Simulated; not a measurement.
This script for a rigid scan of one bond length of BH5OSSi, SMILES BO[SiH2]S with the Python package of the program (0.2.0) holds a mistake.

Input file `bh5ossi.xyz`:
```text
9

B    -0.47350    1.49660    0.74810
O    -0.81390    0.55380   -0.30560
Si    0.22360   -0.75640   -0.01470
S     0.01200   -2.27000   -1.48260
H    -1.12890    1.52120    1.73160
H     0.27630    2.40720    0.54170
H     1.68170   -0.30270   -0.07580
H     0.03230   -1.30880    1.32510
H     0.27890   -1.38710   -2.48480
```

`bh5ossi_scan.py`:
```python
# -*- coding: utf-8 -*-
"""Potential curve of BH5OSSi along one bond."""

import dft
import matplotlib.pyplot as plt
import numpy as np

geometry = dft.Crystal.molecule_from_extxyz("bh5ossi.xyz")

symbols = [site.symbol for site in geometry.cartesian_sites]
start = np.array([site.position_ang for site in geometry.cartesian_sites])
axis = (start[1] - start[2]) / np.linalg.norm(start[1] - start[2])
moving = [0, 1, 4, 5]
lengths, energies = [1.493, 1.561, 1.629, 1.696, 1.764, 1.832, 1.9, 2.002], []
for length in lengths:
    xyz = start.copy()
    xyz[moving] += (length - np.linalg.norm(start[1] - start[2])) * axis
    point = dft.Crystal.molecule()
    for symbol, xyz in zip(symbols, xyz):
        point = point.atom(symbol, xyz.tolist())
    calculation = point.calculation().basis("cc-pVDZ").functional("r2scan")
    rep = calculation.run(threads=1, pin="off").report
    energies.append(rep["free_energy_ev"])
    print(f"r = {length:6.3f} A  E = {energies[-1]:.5f} eV  <S^2> = {abs(rep['mean_field']['state']['spin_squared']):.3f}")

# quartic fit about the minimum
fit = np.polynomial.Polynomial.fit(lengths, np.array(energies) - min(energies), 4).convert()
roots = [r.real for r in fit.deriv().roots() if abs(r.imag) < 1e-9 and fit.deriv(2)(r.real) > 0]
r_e = min(roots, key=lambda r: abs(r - lengths[int(np.argmin(energies))]))
print(f"minimum of the fit at {r_e:.4f} A, force constant {fit.deriv(2)(r_e):.2f} eV/A^2")
plt.figure(figsize=(4.5, 3))
plt.plot(lengths, np.array(energies) - min(energies), "o-")
plt.xlabel("bond length (A)")
plt.ylabel("E - E(min) (eV)")
plt.tight_layout()
plt.savefig("scan.png", dpi=100)
```

```console
$ python bh5ossi_scan.py
Traceback (most recent call last):
  File "bh5ossi_scan.py", line 21, in <module>
    calculation = point.calculation().basis("cc-pVDZ").functional("r2scan")
                  ~~~~~~~~~~~~~~~~~~~~~~~~~^^^^^^^^^^^
  ...
dft.errors.InputError: .basis: cutoff (an energy: a number in eV, or e.g. 30 * az.Ry) is a number, got 'cc-pVDZ'
$ echo $?
1
```
(Library frames cut from the traceback.)

Find the fault and give the corrected script.

The fault: the basis name must go under gaussian=. Mended:

```diff
--- before
+++ after
@@ -20,3 +20,5 @@
         point = point.atom(symbol, xyz.tolist())
-    calculation = point.calculation().basis("cc-pVDZ").functional("r2scan")
+    calculation = point.calculation()
+    calculation = calculation.basis(gaussian="cc-pVDZ")
+    calculation = calculation.functional("r2scan")
     rep = calculation.run(threads=1, pin="off").report
```

The mended script runs so:

```console
$ python bh5ossi_scan.py
r =  1.493 A  E = -21515.44941 eV  <S^2> = 0.000
r =  1.561 A  E = -21515.98170 eV  <S^2> = 0.000
r =  1.629 A  E = -21516.26421 eV  <S^2> = 0.000
r =  1.696 A  E = -21516.36671 eV  <S^2> = 0.000
r =  1.764 A  E = -21516.34330 eV  <S^2> = 0.000
r =  1.832 A  E = -21516.22940 eV  <S^2> = 0.000
r =  1.900 A  E = -21516.05311 eV  <S^2> = 0.000
r =  2.002 A  E = -21515.71547 eV  <S^2> = 0.000
minimum of the fit at 1.7138 A, force constant 25.37 eV/A^2
```

Caveats:
- Total energies depend on the basis set; only differences at equal settings carry meaning.
- The rest of the molecule is held rigid at a force-field or estimated start geometry, and the basis set is modest; single-reference methods fail as a bond breaks.
- The orbitals are restricted, so S² is zero by construction.
- Hardware and time: 41 s on 1 thread of Arm Neoverse V1 (shared host), peak memory 0.25 GiB.

(A comment or docstring line of the script was reworded after the run, the code is as it ran; lines on the test bed's own set-up are left out of the output.)
